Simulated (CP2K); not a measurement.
# GFN2-xTB run of C2H2BNS (SMILES N=C1BC1=S), part 2 of 2

CP2K 2026.2.

**3. The distorted shape**

molecule.xyz reads:

```xyz
7

N     -0.491944     0.053707     1.695624
C      0.188436    -0.516873     0.859894
B      1.214476    -1.170903     0.051424
C      0.559446    -0.158733    -0.737056
S     -0.393620     1.374140    -1.892040
H     -1.492344     0.127697     1.773444
H      1.898056    -2.093453     0.045314
```

job.py reads:

```python
import numpy as np
from ase.io import read
from ase.calculators.cp2k import CP2K

atoms = read("molecule.xyz")
atoms.set_cell([15.4, 15.5, 15.7])
atoms.center()
inp = """
&FORCE_EVAL
    METHOD Quickstep
    &DFT
        ! Quickstep
        &QS
            METHOD XTB
            EPS_DEFAULT 1.0E-10
            &XTB
                GFN_TYPE TBLITE
                &TBLITE
                    METHOD GFN2
                &END TBLITE
                CHECK_ATOMIC_CHARGES F
            &END XTB
        &END QS
        ! no periodic images
        &POISSON
            PERIODIC NONE
            POISSON_SOLVER ANALYTIC
        &END POISSON
        &SCF
            SCF_GUESS ATOMIC
            EPS_SCF 1.0E-07
            MAX_SCF 150
            ADDED_MOS 4
            &DIAGONALIZATION
                ALGORITHM STANDARD
            &END DIAGONALIZATION
            &MIXING
                METHOD DIRECT_P_MIXING
                ALPHA 0.4
            &END MIXING
            &SMEAR ON
                METHOD FERMI_DIRAC
                ELECTRONIC_TEMPERATURE [K] 300
            &END SMEAR
        &END SCF
        &PRINT
            &MOMENTS
                PERIODIC F
                REFERENCE COM
                MAX_MOMENT 1
            &END MOMENTS
            &MO ON
                ENERGIES T
                OCCUPATION_NUMBERS T
                NDIGITS 6
                &EACH
                    QS_SCF 0
                &END EACH
                ADD_LAST NUMERIC
            &END MO
            &HIRSHFELD OFF
            &END HIRSHFELD
        &END PRINT
    &END DFT
    &SUBSYS
    &END SUBSYS
&END FORCE_EVAL
"""
cp2k = CP2K(command="cp2k.psmp -s", label="molecule", inp=inp, basis_set=None, basis_set_file=None, potential_file=None, pseudo_potential=None, xc=None, cutoff=None, max_scf=None, charge=None, uks=False,
            force_eval_method=None, print_level="LOW", poisson_solver=None, stress_tensor=False)
atoms.calc = cp2k
e = atoms.get_potential_energy()
f = atoms.get_forces()
print(f"energy = {e:.6f} eV")
print("forces (eV/angstrom):")
for s, v in zip(atoms.get_chemical_symbols(), f):
    print(f"{s:2s} {v[0]:10.5f} {v[1]:10.5f} {v[2]:10.5f}")
```

On the command line:

```sh
$ OMP_NUM_THREADS=1 python job.py
```

The log of the run:

```text
energy = -339.887202 eV
forces (eV/angstrom):
N    -0.12702   -0.37389   -0.02178
C    -0.46835    1.28715   -1.16503
B     0.44888   -0.03559   -0.98011
C    -2.39059    2.81693   -0.85310
S     2.34907   -3.83891    2.97702
H     0.11010    0.16992    0.03308
H     0.07790   -0.02561    0.00992
```

molecule.out:

```text
CP2K| version string:                                       CP2K version 2026.2
 CP2K| Input file name                                              molecule.inp

 GLOBAL| Basis set file name                                           BASIS_SET
 GLOBAL| Potential file name                                           POTENTIAL
 GLOBAL| Coordinate file name                                      __STD_INPUT__
 GLOBAL| Method name                                                        CP2K
 GLOBAL| Project name                                                   molecule
 GLOBAL| Run type                                                   ENERGY_FORCE
 GLOBAL| FFT library                                                       FFTW3
 GLOBAL| Diagonalization library                                       ScaLAPACK
 GLOBAL| Global print level                                                  LOW
 GLOBAL| Total number of message passing processes                             1
 GLOBAL| Number of threads for this process                                    1
 GLOBAL| CPU model name                                                  UNKNOWN

 GENERATE|  Preliminary Number of Bonds generated:                             0
 GENERATE|  Achieved consistency in connectivity generation.

 *** WARNING in qs_kind_types.F:2330 :: Information provided in the input ***
 *** file regarding BASIS for KIND <N> will be ignored!                   ***

 *** WARNING in qs_kind_types.F:2330 :: Information provided in the input ***
 *** file regarding BASIS for KIND <C> will be ignored!                   ***

 *** WARNING in qs_kind_types.F:2330 :: Information provided in the input ***
 *** file regarding BASIS for KIND <B> will be ignored!                   ***

 *** WARNING in qs_kind_types.F:2330 :: Information provided in the input ***
 *** file regarding BASIS for KIND <S> will be ignored!                   ***

 *** WARNING in qs_kind_types.F:2330 :: Information provided in the input ***
 *** file regarding BASIS for KIND <H> will be ignored!                   ***

                  #####   #####        #     #   #     #       #
                 #     # #     #      #    ##### #     #   # #####  ####
                 #     # #           #       #   ###   #       #   #    #
                 #     #  #####     #        #   #  #  #   #   #   ######
                 #   # #       #   #         #   #   # #   #   #   #
                 #    #  #     #  #          #   #  #  # # #   #    #   #
                  #### #  #####  #           #   ###   ##  #   #     ###

                                   GFN2-xTB
                                 Version 0.0

 TOTAL NUMBERS AND MAXIMUM NUMBERS

  Total number of            - Atomic kinds:                                   5
                             - Atoms:                                          7
                             - Shell sets:                                    13
                             - Shells:                                        13
                             - Primitive Cartesian functions:                 49
                             - Cartesian basis functions:                     28
                             - Spherical basis functions:                     27

  Maximum angular momentum of the orbital basis functions:                     2

 SCF PARAMETERS         Density guess:                                    ATOMIC
                        --------------------------------------------------------
                        max_scf:                                             150
                        max_scf_history:                                       0
                        max_diis:                                              4
                        --------------------------------------------------------
                        eps_scf:                                        1.00E-07
                        eps_scf_history:                                0.00E+00
                        eps_diis:                                       1.00E-01
                        eps_eigval:                                     1.00E-05
                        --------------------------------------------------------
                        level_shift [a.u.]:                             0.000000
                        added MOs                                        15    0
                        --------------------------------------------------------
                        Mixing method:                           DIRECT_P_MIXING
                        --------------------------------------------------------
                        Smear method:                                FERMI_DIRAC
                        Electronic temperature [K]:                        300.0
                        Electronic temperature [a.u.]:                  9.50E-04
                        Accuracy threshold:                             1.00E-10
                        --------------------------------------------------------
                        No outer SCF

 Extrapolation method: initial_guess

 Number of electrons:                                                         24
 Number of occupied orbitals:                                                 13
 Number of molecular orbitals:                                                27

 Number of orbital functions:                                                 27
 Number of independent orbital functions:                                     27

 SCF WAVEFUNCTION OPTIMIZATION

  Step     Update method      Time    Convergence         Total energy    Change
  ------------------------------------------------------------------------------
     1 TBLite/Diag 0.40E+00    0.0     1.75701047        -8.9593194778 -8.96E+00
     2 TBLite/Diag 0.40E+00    0.0     1.96797797        -8.4978210553  4.61E-01
     3 TBLite/Diag 0.40E+00    0.0     1.20513034       -11.0518692366 -2.55E+00
     4 TBLite/Diag 0.40E+00    0.0     0.66844471       -12.3615289355 -1.31E+00
     5 TBLite/Diag 0.40E+00    0.0     0.12159269       -12.4245964356 -6.31E-02
     6 TBLite/Diag 0.40E+00    0.0     0.15608141       -12.4700822184 -4.55E-02
     7 TBLite/Diag 0.40E+00    0.0     0.08830252       -12.4817068260 -1.16E-02
     8 TBLite/Diag 0.40E+00    0.0     0.62256889       -12.3665677181  1.15E-01
     9 TBLite/Diag 0.40E+00    0.0     0.36665980       -12.4562142436 -8.96E-02
    10 TBLite/Diag 0.40E+00    0.0     0.20740052       -12.4893094701 -3.31E-02
    11 TBLite/Diag 0.40E+00    0.0     0.71667745       -12.3618164769  1.27E-01
    12 TBLite/Diag 0.40E+00    0.0     0.30744136       -12.4512224934 -8.94E-02
    13 TBLite/Diag 0.40E+00    0.0     0.26729750       -12.4884233174 -3.72E-02
    14 TBLite/Diag 0.40E+00    0.0     0.06835084       -12.4903088090 -1.89E-03
    15 TBLite/Diag 0.40E+00    0.0     0.01079330       -12.4903354017 -2.66E-05
    16 TBLite/Diag 0.40E+00    0.0     0.01990086       -12.4902802623  5.51E-05
    17 TBLite/Diag 0.40E+00    0.0     0.00740917       -12.4903367254 -5.65E-05
    18 TBLite/Diag 0.40E+00    0.0     0.00592208       -12.4904257385 -8.90E-05
    19 TBLite/Diag 0.40E+00    0.0     0.00893446       -12.4905337844 -1.08E-04
    20 TBLite/Diag 0.40E+00    0.0     0.00679594       -12.4905862475 -5.25E-05
    21 TBLite/Diag 0.40E+00    0.0     0.00494283       -12.4906105408 -2.43E-05
    22 TBLite/Diag 0.40E+00    0.0     0.00328894       -12.4906213216 -1.08E-05
    23 TBLite/Diag 0.40E+00    0.0     0.00195836       -12.4906247382 -3.42E-06
    24 TBLite/Diag 0.40E+00    0.0     0.00113955       -12.4906253991 -6.61E-07
    25 TBLite/Diag 0.40E+00    0.0     0.00016062       -12.4906254002 -1.15E-09
    26 TBLite/Diag 0.40E+00    0.0     0.00008150       -12.4906254029 -2.68E-09
    27 TBLite/Diag 0.40E+00    0.0     0.00001225       -12.4906254030 -4.35E-11
    28 TBLite/Diag 0.40E+00    0.0     0.00000744       -12.4906254030 -5.40E-11
    29 TBLite/Diag 0.40E+00    0.0     0.00000330       -12.4906254030 -4.18E-12
    30 TBLite/Diag 0.40E+00    0.0     0.00000035       -12.4906254030  3.55E-14
    31 TBLite/Diag 0.40E+00    0.0     0.00000026       -12.4906254030 -2.49E-14
    32 TBLite/Diag 0.40E+00    0.0     9.5962E-09       -12.4906254030 -8.88E-15

  *** SCF run converged in    32 steps ***

  Core Hamiltonian energy:                                    -12.68711649047448
  Repulsive potential energy:                                   0.15784022500599
  Electrostatic energy:                                         0.04324038769857
  Self-consistent dispersion energy:                           -0.00395357119043
  Non-self consistent dispersion energy:                        0.00000297343938
  Correction for halogen bonding:                               0.00000000000000
  Electronic entropic energy:                                  -0.00063892748749
  Fermi energy:                                                -0.35663774541081

  Total energy:                                               -12.49062540300848
  Total energy (extrapolated to T->0):                        -12.49030593926473

 TB_DIPOLE| Dipole type                                             non-periodic
 TB_DIPOLE| Ref. Point [Bohr]      14.23612975      15.82776180      14.19312246
 TB_DIPOLE| Moment [a.u.]           0.13463031      -1.00900096       1.11235845
 TB_DIPOLE| Moment [Debye]          0.34219607      -2.56462438       2.82733289
 TB_DIPOLE| Derivative [a.u.]       0.00000000       0.00000000       0.00000000

 MO| EIGENVALUES AND OCCUPATION NUMBERS
 MO|
 MO|  Index      Eigenvalue [a.u.]        Eigenvalue [eV]             Occupation
 MO|      1              -0.684858             -18.635944               2.000000
 MO|      2              -0.680143             -18.507620               2.000000
 MO|      3              -0.623843             -16.975625               2.000000
 MO|      4              -0.581898             -15.834255               2.000000
 MO|      5              -0.534305             -14.539188               2.000000
 MO|      6              -0.516747             -14.061389               2.000000
 MO|      7              -0.492766             -13.408840               2.000000
 MO|      8              -0.479827             -13.056766               2.000000
 MO|      9              -0.435454             -11.849296               2.000000
 MO|     10              -0.415877             -11.316588               2.000000
 MO|     11              -0.380763             -10.361077               2.000000
 MO|     12              -0.359656              -9.786726               1.919882
 MO|     13              -0.353620              -9.622487               0.080118
 MO|     14              -0.277107              -7.540473               0.000000
 MO|     15              -0.269490              -7.333206               0.000000
 MO|     16              -0.178019              -4.844132               0.000000
 MO|     17              -0.082942              -2.256967               0.000000
 MO|     18               0.023692               0.644696               0.000000
 MO|     19               0.024538               0.667718               0.000000
 MO|     20               0.033039               0.899032               0.000000
 MO|     21               0.040417               1.099814               0.000000
 MO|     22               0.049853               1.356582               0.000000
 MO|     23               0.100247               2.727857               0.000000
 MO|     24               0.202880               5.520651               0.000000
 MO|     25               0.289976               7.890661               0.000000
 MO|     26               0.634799              17.273762               0.000000
 MO|     27               1.014010              27.592624               0.000000
 MO| Sum:                                                              24.000000
 MO| E(Fermi):           -0.356638 a.u.         -9.704607 eV

 ENERGY| Total FORCE_EVAL ( QS ) energy [hartree]            -12.490625403008478

 -------------------------------------------------------------------------------
 -                                                                             -
 -                                T I M I N G                                  -
 -                                                                             -
 -------------------------------------------------------------------------------
 SUBROUTINE                       CALLS  ASD         SELF TIME        TOTAL TIME
                                MAXIMUM       AVERAGE  MAXIMUM  AVERAGE  MAXIMUM
 CP2K                                 1  1.0    0.030    0.030    0.083    0.083
 qs_forces                            1  2.0    0.000    0.000    0.043    0.043
 qs_energies                          1  3.0    0.000    0.000    0.041    0.041
 scf_env_do_scf                       1  4.0    0.000    0.000    0.038    0.038
 scf_env_do_scf_inner_loop           32  5.0    0.004    0.004    0.038    0.038
 qs_scf_new_mos                      32  6.0    0.000    0.000    0.026    0.026
 cp_dbcsr_plus_fm_fm_t               34  7.9    0.000    0.000    0.015    0.015
 calculate_dm_sparse                 33  7.0    0.000    0.000    0.015    0.015
 dbcsr_multiply_generic              34  8.9    0.001    0.001    0.011    0.011
 make_m2s                            68  9.9    0.000    0.000    0.006    0.006
 rebuild_ks_matrix                   33  6.9    0.000    0.000    0.006    0.006
 read_input                           1  2.0    0.003    0.003    0.006    0.006
 build_tblite_ks_matrix              33  7.9    0.005    0.005    0.006    0.006
 qs_ks_update_qs_env                 32  6.0    0.000    0.000    0.006    0.006
 copy_dbcsr_to_fm                    65  7.4    0.000    0.000    0.005    0.005
 -------------------------------------------------------------------------------

 -------------------------------------------------------------------------------
```

It took 0.68 s on 1 thread of Arm Neoverse V2, shared host.

**4. Results**

The summary covers parts 1 to 2.

At GFN2-xTB:

| quantity | value |
| --- | --- |
| first shape: total energy | -12.58620 Eh |
| first shape: dipole moment (from atomic charges alone) | 1.98 D |
| first shape: HOMO energy | -9.70 eV |
| first shape: LUMO energy | -8.81 eV |
| first shape: HOMO–LUMO gap | 0.89 eV |
| distorted shape: total energy | -12.49063 Eh |
| distorted shape: dipole moment (from atomic charges alone) | 3.83 D |
| distorted shape: HOMO energy | -9.79 eV |
| distorted shape: LUMO energy | -9.62 eV |
| distorted shape: HOMO–LUMO gap | 0.16 eV |
| energy change with the C4–S5 bond stretched from 1.587 to 2.143 Å | 2.601 eV |

**Reading.** With the C4–S5 bond stretched from 1.587 to 2.143 Å the energy rises by 2.60 eV (251 kJ/mol). The dipole (first shape) comes from point charges on the atoms alone, without atomic dipoles, so it is partial. The dipole (distorted shape) comes from point charges on the atoms alone, without atomic dipoles, so it is partial.
